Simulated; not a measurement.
# Sr2Li: a trial structure relaxed, part 3 of 3

Where does Sr2Li go from the start given, random cell with space group Cmcm (No. 63)?

DFT PBE, scalar-relativistic, plane waves, PAW.

**4. Full relaxation**

Contents of input.yaml:

```yaml
crystal:
  lattice:
    - [0.0, 2.9957779754, 7.3442312847]
    - [2.9648853131, 0.0, 7.3442312847]
    - [2.9648853131, 2.9957779754, 0.0]
  atoms:
    - { symbol: Li, position: [0.0, 0.0, 0.0] }
    - { symbol: Sr, position: [0.64549773, 0.64549773, 0.35450227] }
    - { symbol: Sr, position: [0.35450227, 0.35450227, 0.64549773] }
basis:
  ecutwfc: 420
kpoints:
  mp_grid: { grid: [12, 12, 12] }
hamiltonian:
  xc: pbe
scf:
  occupations: { method: gaussian, width: 0.1 }
output:
  forces: true
  stress: true
  eigenvalues: true
relax:
  adjacent_minimum: "off"
  f_tol: 0.01
  max_steps: 80
  cell: { stress_tol: 0.05 }
```

Launch:

```sh
$ dft run input.yaml --threads 1 --pin off --max-ram 2560MiB --backend cpu --events-out ev --progress --plain --runs-dir out
```

Output:

```text
Warning: RAYON_NUM_THREADS=1 ignored (pool sized by the plan → 1); use --threads N
Engine: dft, aarch64-unknown-linux-gnu
Pseudopotentials: kind: paw
Pseudopotential: Li, paw, valence charge 3, recommended cutoff 420 eV (normal), Li.paw
Pseudopotential: Sr, paw, valence charge 10, recommended cutoff 420 eV (normal), Sr.paw
Functional definition: PBE
  parameter kappa = 0.804
  parameter beta = 0.06672455060314922
  exchange = pbe_x(kappa = kappa, mu = beta*pi^2/3)
  correlation = pbe_c(beta = beta)
Crystal: 3 atoms, lattice volume = 130.465 Å³
Basis set: ecut = 420 eV, 2535 PW (Γ), exchange–correlation on 108×108×60 points (8 copies of the dense FFT grid, shifted against one another)
Bands: 16, of which v1, the nominal top of the filled ones, is band 12 counted from 1 (11 counted from 0)
Symmetry: 8 space group operations
Space group: Fmmm (ITA 69), of the structure as read, at distance tolerance 5.1e-5 Å
k-points: 280 of 1728
Non-local potential: Li, projectors of the file, l = 0: 3, l = 1: 2, l = 2: 1
Non-local potential: Sr, projectors of the file, l = 0: 3, l = 1: 2, l = 2: 2
PAW form: soft (Blöchl's): semilocal exchange-correlation on the pseudo side does not see the compensation charge
PAW one-centre angular grid: Li, 110 points (default); XC on 64 Gauss nodes
PAW one-centre angular grid: Sr, 110 points (default); XC on 64 Gauss nodes
Initial density: superposition of atomic densities (neutral atoms: chi_scale 0, normalization atom), corrected by the library's trained network
Initial wavefunctions: pseudopotential atomic-orbital guess
Functional: x = pbe(κ = 0.804, μ = 0.2195149727645171), c = pbe(β = 0.06672455060314922)
SCF iter   1: F=—  HF=-7293.076290 eV  |F-HF|=—  |Δ(HF+E_count)|=         —  Δρ=6.70e-4  dr2=1.27e-3  ethr=1.77e-3  ⟨swp⟩=8.8  Hψ=32039  notcnv=0
preconditioner: auto → Kerker (q_TF=auto, 2.043 Å⁻¹)  [metal: Δε(μ)=0.002 eV  Ē_g=2.396 eV  σ=0.100 eV  W_gap=0.01  n_scr=20 (ndim 8)  ℏωp=7.3 eV  f_vac=0.000  D(μ)=3.26/eV (n_scr^D=24)]
SCF iter   2: F=—  HF=-7293.077348 eV  |F-HF|=—  |Δ(HF+E_count)|=   1.06e-3  Δρ=3.78e-4  dr2=2.63e-4  ethr=5.54e-6  ⟨swp⟩=3.6  Hψ=12189  notcnv=0
SCF iter   3: F=—  HF=-7293.077483 eV  |F-HF|=—  |Δ(HF+E_count)|=   1.35e-4  Δρ=1.34e-4  dr2=3.24e-5  ethr=1.14e-6  ⟨swp⟩=2.1  Hψ=5265  notcnv=0
SCF iter   4: F=—  HF=-7293.077412 eV  |F-HF|=—  |Δ(HF+E_count)|=   7.14e-5  Δρ=5.72e-5  dr2=4.61e-6  ethr=1.41e-7  ⟨swp⟩=2.0  Hψ=5196  notcnv=0
SCF iter   5: F=—  HF=-7293.077412 eV  |F-HF|=—  |Δ(HF+E_count)|=   3.65e-7  Δρ=1.72e-5  dr2=5.66e-7  ethr=2.01e-8  ⟨swp⟩=2.5  Hψ=6213  notcnv=0
SCF iter   6: F=-7293.077412 eV  HF=-7293.077412 eV  |F-HF|=2.78e-10  |Δ(HF+E_count)|=   1.88e-7  Δρ=3.62e-6  dr2=2.26e-8  ethr=4.35e-10  ⟨swp⟩=7.7  Hψ=26232  notcnv=0
SCF 1 converged in 6 iterations: F = -7293.077412 eV  dr2 = 2.26e-8
relax step   1: F+E_penalty+E_count = -7293.07741221 eV  Δ(F+E_penalty+E_count) = +0.000e0 eV  max|allowed force component| = 2.581e-2 eV/Å  Δτ_max = 0.0000 Å  P = +0.093 GPa  Ω = 130.465 Å³  (6 SCF iters, dr2 threshold 1.00e-7 eV, accepted)
Crystal: 3 atoms, lattice volume = 130.925 Å³
Basis set: ecut = 420 eV, 2543 PW (Γ), exchange–correlation on 108×108×60 points (8 copies of the dense FFT grid, shifted against one another)
Initial density: handed on by an earlier stage of this run
Initial wavefunctions: those handed on with the density
iter 1 solved again at ethr=2.55e-6 eV; its pass at ethr=3.10e-3 eV (dr2=5.86e-4 eV) is discarded
SCF iter   1: F=—  HF=-7293.078206 eV  |F-HF|=—  |Δ(HF+E_count)|=         —  Δρ=2.24e-4  dr2=6.32e-4  ethr=2.55e-6  ⟨swp⟩=3.6  Hψ=36427  notcnv=0
preconditioner: auto → Kerker (q_TF=auto, 2.042 Å⁻¹)  [metal: Δε(μ)=0.001 eV  Ē_g=2.393 eV  σ=0.100 eV  W_gap=0.01  n_scr=20 (ndim 8)  ℏωp=7.3 eV  f_vac=0.000  D(μ)=3.29/eV (n_scr^D=24)]
SCF iter   2: F=—  HF=-7293.078144 eV  |F-HF|=—  |Δ(HF+E_count)|=   6.20e-5  Δρ=1.33e-4  dr2=2.25e-4  ethr=2.55e-6  ⟨swp⟩=1.0  Hψ=4480  notcnv=0
SCF iter   3: F=—  HF=-7293.078113 eV  |F-HF|=—  |Δ(HF+E_count)|=   3.12e-5  Δρ=1.08e-5  dr2=3.35e-7  ethr=9.77e-7  ⟨swp⟩=1.7  Hψ=4801  notcnv=0
SCF iter   4: F=—  HF=-7293.078023 eV  |F-HF|=—  |Δ(HF+E_count)|=   8.96e-5  Δρ=5.29e-6  dr2=7.28e-8  ethr=3.51e-10  ⟨swp⟩=8.7  Hψ=26603  notcnv=0
SCF iter   5: F=-7293.078023 eV  HF=-7293.078023 eV  |F-HF|=3.47e-9  |Δ(HF+E_count)|=   4.52e-9  Δρ=2.67e-6  dr2=7.10e-9  ethr=3.17e-10  ⟨swp⟩=3.2  Hψ=18092  notcnv=0
SCF 2 converged in 5 iterations: F = -7293.078023 eV  dr2 = 7.10e-9
relax step   2: F+E_penalty+E_count = -7293.07802311 eV  Δ(F+E_penalty+E_count) = -6.109e-4 eV  max|allowed force component| = 5.118e-3 eV/Å  Δτ_max = 0.0077 Å  P = +0.045 GPa  Ω = 130.925 Å³  energy of the carried Pulay correction = -5.684e-6 eV  (5 SCF iters, dr2 threshold 8.08e-8 eV, accepted)
Crystal: 3 atoms, lattice volume = 131.466 Å³
Basis set: ecut = 420 eV, 2547 PW (Γ), exchange–correlation on 108×108×60 points (8 copies of the dense FFT grid, shifted against one another)
iter 1 solved again at ethr=1.31e-6 eV; its pass at ethr=3.10e-3 eV (dr2=3.02e-4 eV) is discarded
SCF iter   1: F=—  HF=-7293.078437 eV  |F-HF|=—  |Δ(HF+E_count)|=         —  Δρ=1.28e-4  dr2=1.55e-4  ethr=1.31e-6  ⟨swp⟩=3.0  Hψ=36215  notcnv=0
preconditioner: auto → Kerker (q_TF=auto, 2.040 Å⁻¹)  [metal: Δε(μ)=0.003 eV  Ē_g=2.389 eV  σ=0.100 eV  W_gap=0.02  n_scr=20 (ndim 8)  ℏωp=7.2 eV  f_vac=0.000  D(μ)=3.31/eV (n_scr^D=24)]
SCF iter   2: F=—  HF=-7293.078424 eV  |F-HF|=—  |Δ(HF+E_count)|=   1.25e-5  Δρ=7.90e-5  dr2=5.53e-5  ethr=6.74e-7  ⟨swp⟩=1.0  Hψ=4480  notcnv=0
SCF iter   3: F=—  HF=-7293.078428 eV  |F-HF|=—  |Δ(HF+E_count)|=   3.69e-6  Δρ=1.15e-5  dr2=3.02e-7  ethr=2.40e-7  ⟨swp⟩=1.7  Hψ=4816  notcnv=0
SCF iter   4: F=—  HF=-7293.078333 eV  |F-HF|=—  |Δ(HF+E_count)|=   9.49e-5  Δρ=3.30e-6  dr2=4.08e-8  ethr=1.44e-10  ⟨swp⟩=8.2  Hψ=25882  notcnv=0
SCF iter   5: F=-7293.078333 eV  HF=-7293.078333 eV  |F-HF|=5.74e-10  |Δ(HF+E_count)|=   2.59e-9  Δρ=8.23e-7  dr2=1.23e-9  ethr=1.44e-10  ⟨swp⟩=4.7  Hψ=14828  notcnv=0
SCF 3 converged in 5 iterations: F = -7293.078333 eV  dr2 = 1.23e-9
relax step   3: F+E_penalty+E_count = -7293.07833301 eV  Δ(F+E_penalty+E_count) = -3.099e-4 eV  max|allowed force component| = 4.816e-3 eV/Å  Δτ_max = 0.0034 Å  P = -0.007 GPa  Ω = 131.466 Å³  energy of the carried Pulay correction = -1.235e-5 eV  (5 SCF iters, dr2 threshold 3.32e-8 eV, accepted)
Crystal: 3 atoms, lattice volume = 131.636 Å³
Basis set: ecut = 420 eV, 2545 PW (Γ), exchange–correlation on 108×108×60 points (8 copies of the dense FFT grid, shifted against one another)
iter 1 solved again at ethr=4.34e-7 eV; its pass at ethr=3.10e-3 eV (dr2=9.97e-5 eV) is discarded
SCF iter   1: F=—  HF=-7293.078517 eV  |F-HF|=—  |Δ(HF+E_count)|=         —  Δρ=4.50e-5  dr2=3.79e-6  ethr=4.34e-7  ⟨swp⟩=3.0  Hψ=36009  notcnv=0
preconditioner: auto → Kerker (q_TF=auto, 2.040 Å⁻¹)  [metal: Δε(μ)=0.003 eV  Ē_g=2.388 eV  σ=0.100 eV  W_gap=0.02  n_scr=20 (ndim 8)  ℏωp=7.2 eV  f_vac=0.000  D(μ)=3.31/eV (n_scr^D=24)]
SCF iter   2: F=—  HF=-7293.078526 eV  |F-HF|=—  |Δ(HF+E_count)|=   8.91e-6  Δρ=3.16e-5  dr2=1.89e-6  ethr=1.65e-8  ⟨swp⟩=1.1  Hψ=4505  notcnv=0
SCF iter   3: F=—  HF=-7293.078431 eV  |F-HF|=—  |Δ(HF+E_count)|=   9.46e-5  Δρ=7.52e-6  dr2=7.21e-8  ethr=8.20e-9  ⟨swp⟩=2.0  Hψ=5281  notcnv=0
SCF iter   4: F=—  HF=-7293.078431 eV  |F-HF|=—  |Δ(HF+E_count)|=   8.57e-9  Δρ=1.67e-6  dr2=6.73e-9  ethr=3.14e-10  ⟨swp⟩=2.0  Hψ=7209  notcnv=0
SCF iter   5: F=—  HF=-7293.078431 eV  |F-HF|=—  |Δ(HF+E_count)|=  6.25e-10  Δρ=5.34e-7  dr2=2.93e-10  ethr=2.93e-11  ⟨swp⟩=1.6  Hψ=4989  notcnv=0
SCF iter   6: F=-7293.078431 eV  HF=-7293.078431 eV  |F-HF|=5.46e-12  |Δ(HF+E_count)|=  7.82e-11  Δρ=1.05e-7  dr2=1.84e-11  ethr=1.00e-12  ⟨swp⟩=7.7  Hψ=23727  notcnv=0
SCF 4 converged in 6 iterations: F = -7293.078431 eV  dr2 = 1.84e-11
relax step   4: F+E_penalty+E_count = -7293.07843105 eV  Δ(F+E_penalty+E_count) = -9.804e-5 eV  max|allowed force component| = 4.350e-3 eV/Å  Δτ_max = 0.0004 Å  P = -0.022 GPa  Ω = 131.636 Å³  energy of the carried Pulay correction = -1.443e-5 eV  (6 SCF iters, accepted)
Crystal: 3 atoms, lattice volume = 131.562 Å³
iter 1 solved again at ethr=4.41e-7 eV; its pass at ethr=3.10e-3 eV (dr2=1.02e-4 eV) is discarded
SCF iter   1: F=—  HF=-7293.078579 eV  |F-HF|=—  |Δ(HF+E_count)|=         —  Δρ=4.21e-5  dr2=3.77e-6  ethr=4.41e-7  ⟨swp⟩=3.0  Hψ=36151  notcnv=0
preconditioner: auto → Kerker (q_TF=auto, 2.040 Å⁻¹)  [metal: Δε(μ)=0.009 eV  Ē_g=2.388 eV  σ=0.100 eV  W_gap=0.05  n_scr=20 (ndim 8)  ℏωp=7.2 eV  f_vac=0.000  D(μ)=3.33/eV (n_scr^D=24)]
SCF iter   2: F=—  HF=-7293.078585 eV  |F-HF|=—  |Δ(HF+E_count)|=   6.15e-6  Δρ=2.91e-5  dr2=1.81e-6  ethr=1.64e-8  ⟨swp⟩=1.0  Hψ=4500  notcnv=0
SCF iter   3: F=—  HF=-7293.078495 eV  |F-HF|=—  |Δ(HF+E_count)|=   9.05e-5  Δρ=6.75e-6  dr2=6.54e-8  ethr=7.85e-9  ⟨swp⟩=2.1  Hψ=5271  notcnv=0
SCF iter   4: F=—  HF=-7293.078495 eV  |F-HF|=—  |Δ(HF+E_count)|=   7.84e-9  Δρ=1.69e-6  dr2=6.56e-9  ethr=2.85e-10  ⟨swp⟩=2.0  Hψ=6587  notcnv=0
SCF iter   5: F=—  HF=-7293.078495 eV  |F-HF|=—  |Δ(HF+E_count)|=  5.56e-10  Δρ=4.21e-7  dr2=2.24e-10  ethr=2.85e-11  ⟨swp⟩=2.0  Hψ=5737  notcnv=0
SCF iter   6: F=-7293.078495 eV  HF=-7293.078495 eV  |F-HF|=6.37e-12  |Δ(HF+E_count)|=  5.91e-11  Δρ=1.31e-7  dr2=1.21e-11  ethr=1.00e-12  ⟨swp⟩=7.9  Hψ=24751  notcnv=0
SCF 5 converged in 6 iterations: F = -7293.078495 eV  dr2 = 1.21e-11
relax step   5: F+E_penalty+E_count = -7293.07849472 eV  Δ(F+E_penalty+E_count) = -6.368e-5 eV  max|allowed force component| = 2.272e-3 eV/Å  Δτ_max = 0.0010 Å  P = -0.013 GPa  Ω = 131.562 Å³  energy of the carried Pulay correction = -1.353e-5 eV  (6 SCF iters, accepted)
Initial wavefunctions: pseudopotential atomic-orbital guess (no wavefunctions were taken with the density)
iter 1 solved again at ethr=5.70e-7 eV; its pass at ethr=3.10e-3 eV (dr2=1.31e-4 eV) is discarded
SCF iter   1: F=—  HF=-7293.078592 eV  |F-HF|=—  |Δ(HF+E_count)|=         —  Δρ=1.68e-5  dr2=1.55e-8  ethr=5.70e-7  ⟨swp⟩=3.4  Hψ=45688  notcnv=0
eigensolver tolerance schedule: the retry pair's looser diagonalisation over-reported the residual by 8437.15 of it (diagonalisation noise at an unbounded share of the residual, at the tolerance the schedule requests for it); recorded, not acted on — ethr = c·dr2/N_el stays at c = 1.0e-1
SCF iter   2: F=—  HF=-7293.078508 eV  |F-HF|=—  |Δ(HF+E_count)|=   8.37e-5  Δρ=8.49e-6  dr2=3.44e-9  ethr=6.76e-11  ⟨swp⟩=3.8  Hψ=11500  notcnv=0
SCF iter   3: F=—  HF=-7293.078509 eV  |F-HF|=—  |Δ(HF+E_count)|=   5.92e-7  Δρ=3.69e-6  dr2=6.90e-10  ethr=1.50e-11  ⟨swp⟩=2.0  Hψ=7684  notcnv=0
SCF iter   4: F=-7293.078509 eV  HF=-7293.078509 eV  |F-HF|=6.37e-12  |Δ(HF+E_count)|=   1.36e-7  Δρ=8.22e-8  dr2=2.10e-11  ethr=1.00e-12  ⟨swp⟩=7.3  Hψ=29887  notcnv=0
SCF 6 converged in 4 iterations: F = -7293.078509 eV  dr2 = 2.10e-11
relax step   6: F+E_penalty+E_count = -7293.07850913 eV  Δ(F+E_penalty+E_count) = -1.441e-5 eV  max|allowed force component| = 2.273e-3 eV/Å  Δτ_max = 0.0000 Å  P = -0.013 GPa  Ω = 131.562 Å³  stress off target by 2.21e-2 GPa  SCF on the basis re-selected at this cell (its energy is not comparable with the rows above)  (4 SCF iters)
basis re-selected at this cell: Δ(F+E_penalty+E_count) = -1.441e-5 eV, ΔP = +0.000 GPa vs the last step (what re-selecting the basis moved, of the pressure what is left beyond the Pulay correction that the steps carried, after the strain that the cell walked since its last selection, with what the two solves' SCF thresholds leave and, on support functions, any second-order correction that the steps lacked; it is no measure of the basis error at this ecutwfc). This SCF's stress stands 2.21e-2 GPa from its target on what of the cell is left free (relax.cell.stress_tol is 5.00e-2 GPa) and its largest allowed force component is 2.27e-3 eV/Å (relax.f_tol is 1.00e-2 eV/Å): within both
SCF converged after 4 iterations
Free energy (F): -7293.078509 eV
Harris-Foulkes:  -7293.078509 eV  (|F-HF|=6.37e-12)
Internal energy: -7293.061879 eV  (E = F + TS)
E sigma→0 (E₀):  -7293.070194 eV
Entropy (-TS):   -0.016630 eV (-5.543 meV/atom)
Fermi energy:    4.311048 eV
--- Per-component energies (eV) ---
  E_band       = -367.597253
  E_kinetic    = 504.284601
  E_local      = -1693.037375  (includes V_loc(G=0)·N_el)
  E_nonlocal   = 372.237851
  E_hartree    = 437.182248
  E_xc         = -352.516426
  E_vxc        = -331.440835  (∫ρ·V_xc dr)
  E_paw        = -5410.405592  (= ΣΔE_a)
  E_vpaw       = -94.006001  (= ΣTr[D̂ρ^β])
  E_aug_tail   = 0.000010  (compensation charges beyond the density's cutoff)
  E_ewald      = -1150.807195
  E_smearing   = -0.016630  (= −TS)
  E_closure    = 0.000000  (closes the sum)
  Σ components = -7293.078509   (vs F -7293.078509, Δ=0.00e0)
--- Forces (eV/Å), atoms counted from 1 ---
  atom   1  Li     0.00000000     0.00000000     0.00000000
  atom   2  Sr     0.00000000     0.00000000     0.00227257
  atom   3  Sr    -0.00000000     0.00000000    -0.00227257
  max |Σ_I F_I| component: 4.34e-19 eV/Å
--- Stress (GPa, compression-positive) ---
       -0.013067       0.000000      -0.000000
        0.000000      -0.004551       0.000000
       -0.000000       0.000000      -0.022142
  P = ⅓ Tr σ = -0.0133 GPa (-0.133 kbar)
--- Band table (eV; the first three rows and the last of 280) ---
  k-point 0: bands = ["-42.4748", "-32.1592", "-32.1480", "-14.2215", "-14.1000", "-14.0997", "-14.0739", "-14.0725", "-14.0724", "0.7534", "3.0855", "3.9896", "5.2756", "5.8391", "6.6677", "7.1530"]
  k-point 1: bands = ["-42.4748", "-32.1586", "-32.1479", "-14.2192", "-14.1096", "-14.0988", "-14.0799", "-14.0726", "-14.0723", "0.8287", "3.1267", "4.0319", "5.2700", "5.7661", "6.5418", "7.1107"]
  k-point 2: bands = ["-42.4748", "-32.1572", "-32.1475", "-14.2133", "-14.1325", "-14.0996", "-14.0958", "-14.0729", "-14.0718", "1.0497", "3.2356", "4.1636", "5.1917", "5.5340", "6.4200", "6.8931"]
  k-point 279: bands = ["-42.4748", "-32.1565", "-32.1507", "-14.1643", "-14.1326", "-14.1051", "-14.1048", "-14.0674", "-14.0673", "1.4903", "1.6232", "4.8278", "5.0400", "6.2563", "6.3324", "6.6872"]
--- Relaxed structure (5 steps of the walk, 5 accepted, 1 SCFs on fresh bases) ---
  F+E_penalty+E_count = -7293.07850913 eV   max|allowed force component| = 2.273e-3 eV/Å   (the final SCF, on the basis selected at the relaxed cell)
  cell:  # Å, volume = 131.5624 Å³
    - [4.4494017118236297e-33, 2.999199795366981, 7.307093042463523]
    - [3.0015936045431477, 5.426333378627469e-33, 7.307093042463523]
    - [3.0015936045431477, 2.999199795366981, 1.2475356587935613e-33]
  atoms:
    - { symbol: Li, position: [-2.4604394262114857e-20, -2.4604394262114942e-20, 2.4604394262114857e-20] }
    - { symbol: Sr, position: [0.6448338053011637, 0.6448338053011637, 0.35516619469883615] }
    - { symbol: Sr, position: [0.35516619469883604, 0.35516619469883604, 0.6448338053011639] }
```

Run time: 3.8 min. Hardware: 1 thread of Arm Neoverse V1, shared host; peak memory 0.79 GiB.

Relaxation path:

| step | E - E(step 1) (eV/cell) | largest force component (eV/Å) | pressure (GPa) | volume (Å³) |
| --- | --- | --- | --- | --- |
| 1 | 0.0000 | 0.0258 | 0.09 | 130.46 |
| 2 | -0.0006 | 0.0051 | 0.04 | 130.92 |
| 3 | -0.0009 | 0.0048 | -0.01 | 131.47 |
| 4 | -0.0010 | 0.0043 | -0.02 | 131.64 |
| 5 | -0.0011 | 0.0023 | -0.01 | 131.56 |
| 6 | -0.0011 | 0.0023 | -0.01 | 131.56 |

Step 1 is the start. Step 6 repeats the geometry before it on a plane-wave basis chosen anew for that cell, so its energy need not be comparable with the rows above.

Lengths and angles in the start's conventional setting:

|  | before | after | change |
| --- | --- | --- | --- |
| a (Å) | 5.930 | 6.003 | +1.2 % |
| b (Å) | 5.992 | 5.998 | +0.1 % |
| c (Å) | 14.688 | 14.614 | -0.5 % |
| volume (Å³/atom) | 43.49 | 43.85 | +0.8 % |
| shortest distance (Å) | 3.655 | 3.671 | +0.4 % |
| space group (0.01 Å) | Fmmm | I4/mmm | changed |

The run keeps the 8 symmetry operations of the start, so it could not have lowered the symmetry.

**5. Changing settings: xc_grid 1, mp_grid.shift [0.5, 0.5, 0.5], mixing.algorithm msr1, mixing.beta 0.5**

Contents of input.yaml:

```yaml
crystal:
  lattice:
    - [0.0, 2.9991997954, 7.3070930425]
    - [3.0015936045, 0.0, 7.3070930425]
    - [3.0015936045, 2.9991997954, 0.0]
  atoms:
    - { symbol: Li, position: [0.0, 0.0, 0.0] }
    - { symbol: Sr, position: [0.6448338053, 0.6448338053, 0.3551661947] }
    - { symbol: Sr, position: [0.3551661947, 0.3551661947, 0.6448338053] }
basis:
  ecutwfc: 420
  xc_grid: 1
kpoints:
  mp_grid: { grid: [12, 12, 12], shift: [0.5, 0.5, 0.5] }
hamiltonian:
  xc: pbe
scf:
  occupations: { method: gaussian, width: 0.1 }
  mixing: { algorithm: msr1, beta: 0.5 }
output:
  forces: true
  eigenvalues: true
  stress: true
```

Launch:

```sh
$ dft run input.yaml --threads 1 --pin off --max-ram 2560MiB --backend cpu --events-out ev --progress --plain --runs-dir out
```

Output, shortened:

```text
Warning: crystal.symmetry: narrowed to the stabiliser of the k-point mesh — unitary ops 8 → 2; excluded 6 operations that carry a point of the 12×12×12 mesh (shift [0.5, 0.5, 0.5]) off the mesh (the run samples exactly the mesh kpoints.mp_grid names, as under crystal.symmetry.detect: [...]
Warning: RAYON_NUM_THREADS=1 ignored (pool sized by the plan → 1); use --threads N
[...]
[... 3 set-up lines as earlier in the session ...]
[...]
--- Forces (eV/Å), atoms counted from 1 ---
  atom   1  Li     0.00000000     0.00000000     0.00000000
  atom   2  Sr     0.00009842     0.00009967     0.00103896
  atom   3  Sr    -0.00009842    -0.00009967    -0.00103896
[...]
--- Stress (GPa, compression-positive) ---
       -0.009321      -0.001518      -0.004460
       -0.001518      -0.000424      -0.004483
       -0.004460      -0.004483      -0.042607
  P = ⅓ Tr σ = -0.0175 GPa (-0.175 kbar)
--- Band table (eV; the first three rows and the last of 864) ---
  k-point 0: bands = ["-42.4727", "-32.1594", "-32.1484", "-14.2211", "-14.1030", "-14.1000", "-14.0749", "-14.0737", "-14.0728", "0.7724", "3.0961", "4.0002", "5.2750", "5.8221", "6.6253", "7.1419"]
[...]
```

Run time: 98 s. Hardware: 1 thread of Arm Neoverse V1, shared host; peak memory 1.5 GiB.

```
    run     ending  energy change  pressure (GPa)  gap (eV)  force (eV/Å)  cycles     time
 step 4  converged              0             0.0      0.00          0.00       -  3.8 min
variant  converged  -0.6 meV/atom             0.0      0.00          0.00       6     98 s
```

Changing the numerical grids, k-point mesh and mixing moves the energy by -0.6 meV/atom.

**6. Results**

The summary covers parts 1 to 3. Changes of volume or cell count from the first structure of part 1.

Formation energies count from the elements, computed with the same settings in runs not shown here.

```
                          quantity                                                                       value
               cell (conventional)  a = 4.243 Å, b = 4.243 Å, c = 14.614 Å, α = 90.00°, β = 90.00°, γ = 90.00°
                       space group                                                            I4/mmm (No. 139)
                            volume                                                               43.85 Å³/atom
                   gap on the mesh                                                                none (metal)
formation energy from the elements                                                              +0.020 eV/atom
```

In words: The structure ended in another space group than at the start: Cmcm to I4/mmm. The formation energy of +0.02 eV/atom is positive, so the elements lie lower than this structure; another structure of the compound can lie lower.
